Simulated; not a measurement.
**Al20N20 slab: single point and relaxing the atoms**

Aim: for Al20N20 slab, 3 runs in a chain (single point and relaxing the atoms).

Computed with an electronic-structure code (DFT PBE, scalar-relativistic, plane waves, PAW, and further levels as typed in the inputs, unless a step's input says otherwise).

## 1. The starting structure

It takes space group Pmc2_1 (No. 26, orthorhombic). The conventional cell has a = 3.110 Å, b = 40.138 Å, c = 4.980 Å, α = 90.00°, β = 90.00°, γ = 90.00°. Al (site symmetry m) has 3 N at 1.89 Å as nearest neighbours. Around N (site symmetry m) lie 3 Al at 1.89 Å. Al (site symmetry m) is surrounded by 4 N at 1.89 Å. N (site symmetry m) has 4 Al at 1.89 Å as nearest neighbours. Only part of the 20 independent sites is listed.

As a file:

```xyz
40
Lattice="3.1100 0.0000 0.0000 0.0000 4.9800 0.0000 0.0000 0.0000 40.1378" Properties=species:S:1:pos:R:3 pbc="T T T"
Al    0.0000    0.0000    7.5000
N     0.0000    1.8924    7.5000
Al    1.5550    2.4900    8.3978
N     1.5550    4.3824    8.3978
Al    1.5550    0.0000   10.1933
N     1.5550    1.8924   10.1933
Al    0.0000    2.4900   11.0911
N     0.0000    4.3824   11.0911
Al    0.0000    0.0000   12.8867
N     0.0000    1.8924   12.8867
Al    1.5550    2.4900   13.7845
N     1.5550    4.3824   13.7845
Al    1.5550    0.0000   15.5800
N     1.5550    1.8924   15.5800
Al    0.0000    2.4900   16.4778
N     0.0000    4.3824   16.4778
Al    0.0000    0.0000   18.2734
N     0.0000    1.8924   18.2734
Al    1.5550    2.4900   19.1711
N     1.5550    4.3824   19.1711
Al    1.5550    0.0000   20.9667
N     1.5550    1.8924   20.9667
Al    0.0000    2.4900   21.8645
N     0.0000    4.3824   21.8645
Al    0.0000    0.0000   23.6600
N     0.0000    1.8924   23.6600
Al    1.5550    2.4900   24.5578
N     1.5550    4.3824   24.5578
Al    1.5550    0.0000   26.3534
N     1.5550    1.8924   26.3534
Al    0.0000    2.4900   27.2512
N     0.0000    4.3824   27.2512
Al    0.0000    0.0000   29.0467
N     0.0000    1.8924   29.0467
Al    1.5550    2.4900   29.9445
N     1.5550    4.3824   29.9445
Al    1.5550    0.0000   31.7401
N     1.5550    1.8924   31.7401
Al    0.0000    2.4900   32.6378
N     0.0000    4.3824   32.6378
```

## 2. Single point: Al20N20 slab, no spin

Contents of input.yaml:

```yaml
crystal:
  lattice:
    - [3.11, 0.0, 0.0]
    - [0.0, 4.98, 0.0]
    - [0.0, 0.0, 40.1378307205]
  atoms:
    - { symbol: Al, position: [0.0, 0.0, 0.1868561371] }
    - { symbol: "N", position: [0.0, 0.38, 0.1868561371] }
    - { symbol: Al, position: [0.5, 0.5, 0.2092235559] }
    - { symbol: "N", position: [0.5, 0.88, 0.2092235559] }
    - { symbol: Al, position: [0.5, 0.0, 0.2539583934] }
    - { symbol: "N", position: [0.5, 0.38, 0.2539583934] }
    - { symbol: Al, position: [0.0, 0.5, 0.2763258122] }
    - { symbol: "N", position: [0.0, 0.88, 0.2763258122] }
    - { symbol: Al, position: [0.0, 0.0, 0.3210606498] }
    - { symbol: "N", position: [0.0, 0.38, 0.3210606498] }
    - { symbol: Al, position: [0.5, 0.5, 0.3434280685] }
    - { symbol: "N", position: [0.5, 0.88, 0.3434280685] }
    - { symbol: Al, position: [0.5, 0.0, 0.3881629061] }
    - { symbol: "N", position: [0.5, 0.38, 0.3881629061] }
    - { symbol: Al, position: [0.0, 0.5, 0.4105303249] }
    - { symbol: "N", position: [0.0, 0.88, 0.4105303249] }
    - { symbol: Al, position: [0.0, 0.0, 0.4552651624] }
    - { symbol: "N", position: [0.0, 0.38, 0.4552651624] }
    - { symbol: Al, position: [0.5, 0.5, 0.4776325812] }
    - { symbol: "N", position: [0.5, 0.88, 0.4776325812] }
    - { symbol: Al, position: [0.5, 0.0, 0.5223674188] }
    - { symbol: "N", position: [0.5, 0.38, 0.5223674188] }
    - { symbol: Al, position: [0.0, 0.5, 0.5447348376] }
    - { symbol: "N", position: [0.0, 0.88, 0.5447348376] }
    - { symbol: Al, position: [0.0, 0.0, 0.5894696751] }
    - { symbol: "N", position: [0.0, 0.38, 0.5894696751] }
    - { symbol: Al, position: [0.5, 0.5, 0.6118370939] }
    - { symbol: "N", position: [0.5, 0.88, 0.6118370939] }
    - { symbol: Al, position: [0.5, 0.0, 0.6565719315] }
    - { symbol: "N", position: [0.5, 0.38, 0.6565719315] }
    - { symbol: Al, position: [0.0, 0.5, 0.6789393502] }
    - { symbol: "N", position: [0.0, 0.88, 0.6789393502] }
    - { symbol: Al, position: [0.0, 0.0, 0.7236741878] }
    - { symbol: "N", position: [0.0, 0.38, 0.7236741878] }
    - { symbol: Al, position: [0.5, 0.5, 0.7460416066] }
    - { symbol: "N", position: [0.5, 0.88, 0.7460416066] }
    - { symbol: Al, position: [0.5, 0.0, 0.7907764441] }
    - { symbol: "N", position: [0.5, 0.38, 0.7907764441] }
    - { symbol: Al, position: [0.0, 0.5, 0.8131438629] }
    - { symbol: "N", position: [0.0, 0.88, 0.8131438629] }
scf:
  occupations: { method: gaussian, width: 0.02 }
output:
  write_density: true
  write_potential: true
  elf: true
  volumetric_format: npy
kpoints:
  mp_grid: { grid: [6, 4, 1] }
hamiltonian:
  xc: pbe
```

Started as:

```bash
$ dft run input.yaml --threads 4 --pin off --max-ram 11776MiB --backend cpu --events-out ev --progress --plain --runs-dir out
```

The program printed:

```text
Warning: RAYON_NUM_THREADS=4 ignored (pool sized by the plan → 4); use --threads N
Engine: dft, x86_64-unknown-linux-gnu
Pseudopotentials: kind: paw
Pseudopotential: Al, paw, valence charge 3, recommended cutoff 420 eV (normal), Al.paw
Pseudopotential: N, paw, valence charge 5, recommended cutoff 420 eV (normal), N.paw
Functional definition: PBE
  parameter kappa = 0.804
  parameter beta = 0.06672455060314922
  exchange = pbe_x(kappa = kappa, mu = beta*pi^2/3)
  correlation = pbe_c(beta = beta)
Crystal: 40 atoms, lattice volume = 621.647 Å³
Basis set: ecut = 420 eV, 12193 PW (Γ)
Bands: 120, of which v1, the nominal top of the filled ones, is band 80 counted from 1 (79 counted from 0)
Symmetry: 4 space group operations
Space group: Pmc21 (ITA 26), of the structure as read, at distance tolerance 8.5e-5 Å
k-points: 12 of 24 (time reversal used)
Non-local potential: Al, projectors of the file, l = 0: 2, l = 1: 2, l = 2: 1
Non-local potential: N, projectors of the file, l = 0: 2, l = 1: 2, l = 2: 1
PAW form: soft (Blöchl's): semilocal exchange-correlation on the pseudo side does not see the compensation charge
PAW one-centre angular grid: Al, 110 points (default); XC on 64 Gauss nodes
PAW one-centre angular grid: N, 110 points (default); XC on 64 Gauss nodes
Initial density: superposition of atomic densities (neutral atoms: chi_scale 0, normalization atom), corrected by the library's trained network
Initial wavefunctions: pseudopotential atomic-orbital guess
Functional: x = pbe(κ = 0.804, μ = 0.2195149727645171), c = pbe(β = 0.06672455060314922)
SCF iter   1: F=—  HF=-18479.845025 eV  |F-HF|=—  |Δ(HF+E_count)|=         —  Δρ=1.48e-3  dr2=1.16e-2  ethr=1.77e-3  ⟨swp⟩=10.8  Hψ=8715  notcnv=0  defer=231
preconditioner: auto → Resta (q_TF=auto, 2.176 Å⁻¹)  ε∞=3.3  [insulator: Δε(μ)=1.472 eV  Ē_g=12.498 eV  σ=0.020 eV  W_gap=1.00  n_scr=94 (ndim 8)  ℏωp=18.8 eV  f_vac=0.293  D(μ)=0.00/eV (n_scr^D=0)  ε∞_Penn≈3.3  vacuum switching on, ρ_ref=1.1e-2 e/Å³]
SCF iter   2: F=—  HF=-18479.849410 eV  |F-HF|=—  |Δ(HF+E_count)|=   4.39e-3  Δρ=7.61e-4  dr2=2.68e-3  ethr=7.22e-6  ⟨swp⟩=3.2  Hψ=3201  notcnv=0  defer=394
SCF iter   3: F=—  HF=-18479.850549 eV  |F-HF|=—  |Δ(HF+E_count)|=   1.14e-3  Δρ=3.89e-4  dr2=7.41e-4  ethr=1.67e-6  ⟨swp⟩=2.2  Hψ=1820  notcnv=0  defer=394
SCF iter   4: F=—  HF=-18479.851176 eV  |F-HF|=—  |Δ(HF+E_count)|=   6.27e-4  Δρ=8.15e-5  dr2=4.85e-5  ethr=4.63e-7  ⟨swp⟩=2.5  Hψ=1973  notcnv=0  defer=394
SCF iter   5: F=—  HF=-18479.851280 eV  |F-HF|=—  |Δ(HF+E_count)|=   1.04e-4  Δρ=3.25e-5  dr2=5.86e-6  ethr=3.03e-8  ⟨swp⟩=2.1  Hψ=2019  notcnv=0  defer=399
SCF iter   6: F=—  HF=-18479.851285 eV  |F-HF|=—  |Δ(HF+E_count)|=   4.78e-6  Δρ=1.10e-5  dr2=7.62e-7  ethr=3.66e-9  ⟨swp⟩=2.0  Hψ=1984  notcnv=0  defer=399
SCF iter   7: F=-18479.851285 eV  HF=-18479.851285 eV  |F-HF|=1.72e-8  |Δ(HF+E_count)|=   2.26e-7  Δρ=3.73e-6  dr2=8.15e-8  ethr=6.25e-11  ⟨swp⟩=32.9  Hψ=11092  notcnv=0
SCF 1 converged in 7 iterations: F = -18479.851285 eV  dr2 = 8.15e-8
WARN: The output density's exchange-correlation potential varies sharply where the density is thin. Do not read a vacuum level from v_tot or v_xc, or from such a field of the output density. On a cell that repeats whose density bears no net charge and no dipole along the vacuum's axis use v_es (v_loc + v_h of the components); under efield.dipole_correction with no amplitude use v_es + v_field, which holds any external_charges[].barrier, or the levels of the report's work_function block, which leave it out; under a non-zero efield.amplitude the vacuum is tilted and has no level; on a cell that repeats and bears such a dipole with no correction it is tilted too, and efield.dipole_correction with no amplitude gives each side of its ramp a level where efield: is served; in a cell that repeats whose density bears a net charge (total_charge, or a fill off its count) it is curved and has none; of a slab under crystal.periodic whose density bears no net charge use v_es, which has a level on each side, short of where the two are joined; of another it falls or rises all the way out and has none; of a slab beside external_charges read slab_vacuum_level instead, which it has where they leave it neutral. The grid or the basis barely resolves most such structure, and the values can differ between equally converged runs; as a rule a tighter scf.convergence.dr2_threshold does not remove it. Where the density itself ripples (under the LDA too) a higher basis.ecutwfc lessens it. The files hold the spikes' plane waves up to the density's cutoff. Files: v_tot_of_output_density and the like, and their columns of v_z.tsv (output.write_potential); v_xc_of_output_density and the like, and their columns of v_comp_z.tsv (output.write_potential_components). Measured: with its Gaussian average of σ = 0.25 Å subtracted twice, the exchange-correlation potential is over 0.1 eV at 4360 of the grid points where the equally averaged density (valence and model cores) is under 1e-3 e/Å³, and 0.939 eV at the most among them, at an averaged density of 1.6e-4 e/Å³. The input density's (outcome.potential() and, of a run that writes arrays, v_tot and v_xc) is over 0.1 eV, so measured, at 4362 points of its own thin density, 0.944 eV at the most. See output.write_potential in the manual, Limitations
SCF converged after 7 iterations
Free energy (F): -18479.851285 eV
Harris-Foulkes:  -18479.851285 eV  (|F-HF|=1.72e-8)
Internal energy: -18479.851285 eV  (E = F + TS)
E sigma→0 (E₀):  -18479.851285 eV
Fermi energy:    4.390416 eV
--- Per-component energies (eV) ---
  E_band       = -347.748789
  E_kinetic    = 3175.410920
  E_local      = -113544.709917  (includes V_loc(G=0)·N_el)
  E_nonlocal   = 1108.740623
  E_hartree    = 55764.360901
  E_xc         = -2031.491446
  E_vxc        = -2152.149217  (∫ρ·V_xc dr)
  E_paw        = -11901.765446  (= ΣΔE_a)
  E_vpaw       = -463.781933  (= ΣTr[D̂ρ^β])
  E_aug_tail   = 0.001934  (compensation charges beyond the density's cutoff)
  E_ewald      = 48949.601146
  E_smearing   = -0.000000  (= −TS)
  E_closure    = 0.000000  (closes the sum)
  Σ components = -18479.851285   (vs F -18479.851285, Δ=0.00e0)
--- Band table (eV; the first three rows and the last of 12) ---
  k-point 0: bands = ["-12.2084", "-12.1175", "-11.9738", "-11.7827", "-11.5504", "-11.2856", "-11.0006", "-10.7144", "-10.4633", "-10.3121", "-10.0709", "-10.0078", "-9.9136", "-9.8007", "-9.6857", "-9.5916", "-9.5548", "-9.5430", "-8.6576", "-8.6576", "-3.0163", "-2.9010", "-2.7173", "-2.4761", "-2.4384", "-2.2615", "-2.1616", "-1.9281", "-1.8084", "-1.5147", "-1.3657", "-1.1298", "-1.0488", "-0.9851", "-0.7400", "-0.6591", "-0.5752", "-0.4424", "-0.1279", "-0.0996", "0.4398", "0.5568", "0.8868", "0.9480", "1.0052", "1.0419", "1.1646", "1.2364", "1.3129", "1.3130", "1.4813", "1.5574", "1.6106", "1.6607", "1.8367", "1.8429", "1.9438", "1.9844", "2.0682", "2.0701", "2.2246", "2.2805", "2.3318", "2.4073", "2.4160", "2.4967", "2.5339", "2.5652", "2.5881", "2.6675", "2.6744", "2.7213", "2.7404", "2.7708", "2.8507", "2.8990", "3.4010", "3.4015", "3.5848", "3.5849", "5.1497", "5.1525", "7.3393", "7.7840", "8.1855", "8.4167", "8.4918", "8.7988", "8.8115", "8.8912", "8.9722", "8.9802", "9.1151", "9.1612", "9.2724", "9.3327", "9.5890", "9.7392", "9.7413", "10.1543", "10.1647", "10.3943", "10.6141", "10.6724", "10.6877", "10.8877", "10.9884", "11.0934", "11.1331", "11.2116", "11.3882", "11.5365", "11.6046", "12.1678", "12.7057", "12.7911", "12.8320", "12.9271", "13.0855", "13.1450"]
  k-point 1: bands = ["-11.9732", "-11.8878", "-11.7533", "-11.5750", "-11.3592", "-11.1145", "-10.8534", "-10.5945", "-10.4976", "-10.4234", "-10.3605", "-10.3007", "-10.2088", "-10.1485", "-9.9894", "-9.8401", "-9.7263", "-9.6731", "-8.8174", "-8.8174", "-2.6924", "-2.5269", "-2.2574", "-2.2310", "-2.1462", "-2.0469", "-1.9504", "-1.9089", "-1.8327", "-1.6477", "-1.6101", "-1.5908", "-1.3313", "-0.9044", "-0.3748", "0.0043", "0.0385", "0.1103", "0.2361", "0.2903", "0.3635", "0.5037", "0.8536", "1.0036", "1.0547", "1.1075", "1.1886", "1.2976", "1.3406", "1.4335", "1.5080", "1.5909", "1.6695", "1.7220", "1.7606", "1.8043", "1.9278", "1.9451", "1.9977", "2.0359", "2.0697", "2.0959", "2.1110", "2.1569", "2.1849", "2.2334", "2.2923", "2.3183", "2.3905", "2.4055", "2.4551", "2.5099", "2.5199", "2.5897", "2.5911", "2.6312", "3.2601", "3.2610", "3.4974", "3.4974", "5.4071", "5.4074", "8.0737", "8.2122", "8.2474", "8.4470", "8.4984", "8.6155", "8.6671", "8.8076", "8.8424", "8.8781", "8.9392", "8.9948", "9.0038", "9.2032", "9.5405", "9.7565", "9.8548", "9.9752", "10.2637", "10.4226", "10.4287", "10.6324", "10.8529", "11.4329", "11.5195", "11.5780", "11.6143", "11.7036", "11.8117", "11.8648", "12.0803", "12.2091", "12.2994", "12.3306", "12.5167", "12.6771", "12.8440", "12.8641"]
  k-point 2: bands = ["-11.3725", "-11.3725", "-11.2853", "-11.2853", "-11.1520", "-11.1520", "-10.9739", "-10.9739", "-10.7637", "-10.7637", "-10.5351", "-10.5351", "-10.3061", "-10.3061", "-10.1018", "-10.1018", "-9.9558", "-9.9558", "-8.9826", "-8.9826", "-2.5957", "-2.5957", "-2.3895", "-2.3895", "-2.0454", "-2.0454", "-1.6190", "-1.6190", "-1.1756", "-1.1756", "-0.7940", "-0.7940", "-0.5465", "-0.5465", "-0.4380", "-0.4380", "-0.4067", "-0.4067", "-0.0937", "-0.0937", "1.3397", "1.3397", "1.3755", "1.3755", "1.3831", "1.3831", "1.4175", "1.4175", "1.4753", "1.4753", "1.5240", "1.5240", "1.5379", "1.5379", "1.6046", "1.6046", "1.6131", "1.6131", "1.7357", "1.7357", "1.8369", "1.8369", "1.8791", "1.8791", "2.0314", "2.0314", "2.0541", "2.0541", "2.1788", "2.1788", "2.2926", "2.2926", "2.3033", "2.3033", "2.3828", "2.3828", "3.2755", "3.2755", "3.4068", "3.4068", "5.3704", "5.3704", "8.3215", "8.3215", "8.5048", "8.5048", "8.7700", "8.7700", "9.0096", "9.0096", "9.1802", "9.1802", "9.4580", "9.4580", "9.5005", "9.5005", "9.6413", "9.6413", "9.7462", "9.7462", "9.8429", "9.8429", "9.9793", "9.9793", "10.4667", "10.4667", "11.2549", "11.2549", "12.2447", "12.2447", "12.2733", "12.2733", "12.3370", "12.3370", "12.4050", "12.4050", "12.4755", "12.4755", "12.4981", "12.4981"]
  k-point 11: bands = ["-10.2877", "-10.2877", "-9.9833", "-9.9833", "-9.9299", "-9.9299", "-9.9233", "-9.9233", "-9.9179", "-9.9179", "-9.9104", "-9.9104", "-9.9061", "-9.9061", "-9.8877", "-9.8877", "-9.7452", "-9.7452", "-8.3120", "-8.3120", "-2.6273", "-2.6273", "-2.6162", "-2.6162", "-2.5169", "-2.5169", "-2.4947", "-2.4947", "-2.3371", "-2.3371", "-2.3030", "-2.3030", "-2.1461", "-2.1461", "-2.0985", "-2.0985", "-2.0192", "-2.0192", "-1.4585", "-1.4585", "-0.0265", "-0.0265", "0.1124", "0.1124", "0.2614", "0.2614", "0.4382", "0.4382", "0.6664", "0.6664", "0.8431", "0.8431", "1.0861", "1.0861", "1.2332", "1.2332", "1.4476", "1.4476", "1.5975", "1.5975", "1.7113", "1.7113", "1.7854", "1.7854", "1.8567", "1.8567", "1.9013", "1.9013", "1.9313", "1.9313", "1.9531", "1.9531", "1.9628", "1.9628", "2.0311", "2.0311", "2.2781", "2.2781", "3.6309", "3.6309", "6.5365", "6.5365", "8.2211", "8.2211", "8.3726", "8.3726", "8.4465", "8.4465", "8.6722", "8.6722", "8.7834", "8.7834", "9.0442", "9.0442", "9.1582", "9.1582", "9.3780", "9.3780", "9.4666", "9.4666", "9.5897", "9.5897", "11.4151", "11.4151", "12.0568", "12.0568", "12.0726", "12.0726", "12.2602", "12.2602", "12.2679", "12.2679", "12.2801", "12.2801", "12.2848", "12.2848", "12.3490", "12.3490", "12.4441", "12.4441"]
```

It took 52 s on 4 threads of Intel Xeon at 2.70GHz, shared host; peak memory 2.1 GiB.

Density in a lattice plane of the grid's cell (edges 4.98 and 40.14 Å, at 0.000 of the third edge), which holds Al and N.

Values in e/Å³, 12 rows by 6 columns:
```
0.00 0.00 0.00 0.00 0.00 0.00
0.31 0.06 0.07 0.09 0.23 0.61
0.13 0.11 0.29 0.23 0.07 0.12
0.89 0.10 0.15 0.08 0.34 1.93
0.07 0.45 3.17 1.43 0.12 0.14
0.07 0.04 0.06 0.07 0.04 0.06
1.36 0.11 0.14 0.07 0.45 3.20
0.08 0.34 1.91 0.92 0.11 0.15
0.23 0.07 0.12 0.13 0.11 0.29
0.09 0.23 0.60 0.32 0.06 0.07
0.00 0.00 0.00 0.00 0.00 0.00
0.00 0.00 0.00 0.00 0.00 0.00
```
Columns run along the first of these edges and rows up along the second, over one cell in 6 and 12 even steps from the bottom left corner. Atoms in the plane (fractional): Al at (0.00, 0.19), N at (0.38, 0.19), Al at (0.50, 0.28), N at (0.88, 0.28), Al at (0.00, 0.32), N at (0.38, 0.32), Al at (0.50, 0.41), N at (0.88, 0.41), Al at (0.00, 0.46), N at (0.38, 0.46), Al at (0.50, 0.54), N at (0.88, 0.54), Al at (0.00, 0.59), N at (0.38, 0.59), Al at (0.50, 0.68), N at (0.88, 0.68), Al at (0.00, 0.72), N at (0.38, 0.72), Al at (0.50, 0.81), N at (0.88, 0.81).

ELF in the same plane.

Ten even steps from '0' (0.00) to '9' (0.82):
```
000000
000000
622676
911079
126601
929839
501115
088911
911095
000000
095911
911088
115401
839929
601126
089911
676622
000000
000000
000000
```
Columns run along the first of these edges and rows up along the second, over one cell in 6 and 20 even steps from the bottom left corner. Atoms in the plane (fractional): Al at (0.00, 0.19), N at (0.38, 0.19), Al at (0.50, 0.28), N at (0.88, 0.28), Al at (0.00, 0.32), N at (0.38, 0.32), Al at (0.50, 0.41), N at (0.88, 0.41), Al at (0.00, 0.46), N at (0.38, 0.46), Al at (0.50, 0.54), N at (0.88, 0.54), Al at (0.00, 0.59), N at (0.38, 0.59), Al at (0.50, 0.68), N at (0.88, 0.68), Al at (0.00, 0.72), N at (0.38, 0.72), Al at (0.50, 0.81), N at (0.88, 0.81).

Both are smooth fields of the valence electrons: close to the nuclei they are not physical.

Maxima of ELF outside the ion cores: 0.89 on the N–Al line, 0.7 Å from N; 0.85 beside N, off the lines to its neighbours, 0.7 Å from N.

(Part 1 of 2 ends here.)
